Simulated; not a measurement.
# AlHgF5: one candidate structure, part 2 of 2

Where does AlHgF5 go from the start given, TbIn5Rh type (P4/mmm, No. 123)?

DFT PBE, scalar-relativistic, plane waves, PAW. Earlier steps stand in the parts before.

## (4) Rough relaxation on the coarse mesh

input.yaml reads:

```yaml
crystal:
  lattice:
    - [3.4859316741, 0.0, 0.0]
    - [0.0, 3.4859316741, 0.0]
    - [0.0, 0.0, 6.4315938629]
  atoms:
    - { symbol: Al, position: [0.0, 0.0, 0.0] }
    - { symbol: Hg, position: [0.0, 0.0, 0.5] }
    - { symbol: F, position: [0.5, 0.5, 0.0] }
    - { symbol: F, position: [0.0, 0.5, 0.2400739507] }
    - { symbol: F, position: [0.5, 0.0, 0.2400739507] }
    - { symbol: F, position: [0.0, 0.5, 0.7599260493] }
    - { symbol: F, position: [0.5, 0.0, 0.7599260493] }
basis:
  ecutwfc: 420
kpoints:
  mp_grid: { grid: [6, 6, 4] }
hamiltonian:
  xc: pbe
scf:
  occupations: { method: gaussian, width: 0.1 }
  lower_state_search: "off"
output:
  forces: true
  stress: true
  eigenvalues: true
relax:
  adjacent_minimum: "off"
  f_tol: 0.04
  max_steps: 70
  cell: { stress_tol: 0.4 }
```

The run is started by

```console
> dft run input.yaml --threads 1 --pin off --max-ram 2560MiB --backend cpu --events-out ev --progress --plain --runs-dir out
```

The log of the run, shortened:

```text
Warning: RAYON_NUM_THREADS=1 ignored (pool sized by the plan → 1); use --threads N
[...]
Pseudopotentials: kind: paw
Pseudopotential: Al, paw, valence charge 3, recommended cutoff 420 eV (normal), Al.paw
Pseudopotential: Hg, paw, valence charge 20, recommended cutoff 420 eV (normal), Hg.paw
Pseudopotential: F, paw, valence charge 7, recommended cutoff 420 eV (normal), F.paw
Functional definition: PBE
[...]
Crystal: 7 atoms, lattice volume = 78.155 Å³
Basis set: ecut = 420 eV, 1521 PW (Γ), exchange–correlation on 48×48×90 points (8 copies of the dense FFT grid, shifted against one another)
Bands: 36, of which v1, the nominal top of the filled ones, is band 29 counted from 1 (28 counted from 0)
Symmetry: 16 space group operations
Space group: P4/mmm (ITA 123), of the structure as read, at distance tolerance 4.3e-5 Å
k-points: 30 of 144
[...]
  atom   7  F      0.00000000     0.00000000    -0.03616467
[...]
--- Stress (GPa, compression-positive) ---
       -0.128685       0.000000       0.000000
        0.000000      -0.128685       0.000000
        0.000000       0.000000       0.177145
  P = ⅓ Tr σ = -0.0267 GPa (-0.267 kbar)
--- Band table (eV; the first three rows and the last of 30) ---
[...]
--- Relaxed structure (1 steps of the walk, 1 accepted, 1 SCFs on fresh bases) ---
  F+E_penalty+E_count = -18389.41222108 eV   max|allowed force component| = 3.616e-2 eV/Å   (the final SCF, on the basis selected at the relaxed cell)
  cell:  # Å, volume = 78.1549 Å³
    - [3.4859316741, 0.0, 0.0]
    - [0.0, 3.4859316741, 0.0]
    - [0.0, 0.0, 6.4315938629]
  atoms:
    - { symbol: Al, position: [0.0, 0.0, 0.0] }
    - { symbol: Hg, position: [0.0, 0.0, 0.5] }
    - { symbol: F, position: [0.5, 0.5, 0.0] }
    - { symbol: F, position: [0.0, 0.5, 0.2400739507] }
    - { symbol: F, position: [0.5, 0.0, 0.2400739507] }
    - { symbol: F, position: [0.0, 0.5, 0.7599260493] }
    - { symbol: F, position: [0.5, 0.0, 0.7599260493] }
```

Wall time 8.2 s (1 thread of Arm Neoverse V2, shared host); peak memory 0.37 GiB.

Relaxation path:

| step | E - E(step 1) (eV/cell) | largest force component (eV/Å) | pressure (GPa) | volume (Å³) |
| --- | --- | --- | --- | --- |
| 1 | 0.0000 | 0.0362 | -0.03 | 78.15 |
| 2 | 0.0000 | 0.0362 | -0.03 | 78.15 |

Step 1 is the start. Step 2 repeats the geometry before it on a plane-wave basis chosen anew for that cell, so its energy need not be comparable with the rows above.

|  | before | after | change |
| --- | --- | --- | --- |
| a (Å) | 3.486 | 3.486 | 0.0 % |
| b (Å) | 3.486 | 3.486 | 0.0 % |
| c (Å) | 6.432 | 6.432 | 0.0 % |
| volume (Å³/atom) | 11.16 | 11.16 | 0.0 % |
| shortest distance (Å) | 2.329 | 2.329 | 0.0 % |
| space group (0.01 Å) | P4/mmm | P4/mmm | same |

Forces and stress were held to the start's 16 operations: a distortion of lower symmetry was not tested.

## (5) Relaxing cell and atoms

input.yaml, as its differences from that of step 4:

```diff
@@ -16,3 +16,3 @@
 kpoints:
-  mp_grid: { grid: [6, 6, 4] }
+  mp_grid: { grid: [12, 12, 6] }
 hamiltonian:
@@ -21,3 +21,2 @@
   occupations: { method: gaussian, width: 0.1 }
-  lower_state_search: "off"
 output:
@@ -28,4 +27,4 @@
   adjacent_minimum: "off"
-  f_tol: 0.04
-  max_steps: 70
-  cell: { stress_tol: 0.4 }
+  f_tol: 0.01
+  max_steps: 80
+  cell: { stress_tol: 0.05 }
```

The run is started by

```console
> dft run input.yaml --threads 1 --pin off --max-ram 2560MiB --backend cpu --events-out ev --progress --plain --runs-dir out
```

The log of the run, shortened:

```text
Warning: RAYON_NUM_THREADS=1 ignored (pool sized by the plan → 1); use --threads N
[...]
[... 5 set-up lines as earlier in the session ...]
[...]
Crystal: 7 atoms, lattice volume = 78.155 Å³
Basis set: ecut = 420 eV, 1521 PW (Γ), exchange–correlation on 48×48×90 points (8 copies of the dense FFT grid, shifted against one another)
Bands: 36, of which v1, the nominal top of the filled ones, is band 29 counted from 1 (28 counted from 0)
[... 2 set-up lines as earlier in the session ...]
k-points: 112 of 864
[...]
        0.000000       0.000000       0.027175
  P = ⅓ Tr σ = 0.0213 GPa (0.213 kbar)
--- Band table (eV; the first three rows and the last of 112) ---
[...]
--- Relaxed structure (3 steps of the walk, 3 accepted, 2 SCFs on fresh bases) ---
  F+E_penalty+E_count = -18389.41426897 eV   max|allowed force component| = 6.729e-4 eV/Å   (the final SCF, on the basis selected at the relaxed cell)
  cell:  # Å, volume = 78.1498 Å³
    - [3.48498356126358, -3.925671126805019e-35, 0.0]
    - [-3.925671126805019e-35, 3.48498356126358, 0.0]
    - [0.0, 0.0, 6.434673088739461]
  atoms:
    - { symbol: Al, position: [5.703682448242562e-37, -3.3143019631679748e-37, 0.0] }
    - { symbol: Hg, position: [-1.615529515069785e-35, -3.3143019631679748e-37, 0.4999999999999999] }
    - { symbol: F, position: [0.5, 0.5, 0.0] }
    - { symbol: F, position: [2.2968883372652473e-36, 0.5, 0.24050726646544426] }
    - { symbol: F, position: [0.5, 4.624607390466908e-38, 0.24050726646544426] }
    - { symbol: F, position: [1.3873822171400858e-37, 0.5, 0.7594927335345557] }
    - { symbol: F, position: [0.5, 5.318298499036981e-37, 0.7594927335345557] }
```

Run time: 75 s. Hardware: 1 thread of Arm Neoverse V2, shared host; peak memory 0.5 GiB.

The steps of the relaxation:

```
step  energy from step 1 (eV/cell)  largest force component (eV/Å)  pressure (GPa)  volume (Å³)
   1                        0.0000                          0.0190            0.03        78.15
   2                       -0.0002                          0.0067            0.04        78.13
   3                       -0.0002                          0.0068            0.03        78.13
   4                       -0.0001                          0.0007            0.02        78.15
   5                       -0.0001                          0.0007            0.02        78.15
```

Step 1 is the start. Steps 3, 5 each repeat the geometry before them on a plane-wave basis chosen anew, so the energy can jump there without any move.

|  | before | after | change |
| --- | --- | --- | --- |
| a (Å) | 3.486 | 3.485 | 0.0 % |
| b (Å) | 3.486 | 3.485 | 0.0 % |
| c (Å) | 6.432 | 6.435 | 0.0 % |
| volume (Å³/atom) | 11.16 | 11.16 | 0.0 % |
| shortest distance (Å) | 2.329 | 2.331 | +0.1 % |
| space group (0.01 Å) | P4/mmm | P4/mmm | same |

Forces and stress were held to the start's 16 operations: a distortion of lower symmetry was not tested.

## (6) Results

The summary covers parts 1 to 2. Changes of volume or cell count from the first structure of part 1.

Formation energies count from the elements, computed with the same settings in runs not shown here.

| quantity | value |
| --- | --- |
| cell | a = 3.485 Å, b = 3.485 Å, c = 6.435 Å, α = 90.00°, β = 90.00°, γ = 90.00° |
| space group | P4/mmm (No. 123) |
| volume | 11.16 Å³/atom |
| gap on the mesh | none (metal) |
| formation energy from the elements | -1.500 eV/atom |

**Reading.** The space group stayed P4/mmm, and from the first guess the volume went from 13.34 to 11.16 Å³/atom. With -1.50 eV/atom it lies under the elements, which doesn't yet make it stable against other compounds of them. The runs treat Hg without spin-orbit coupling.
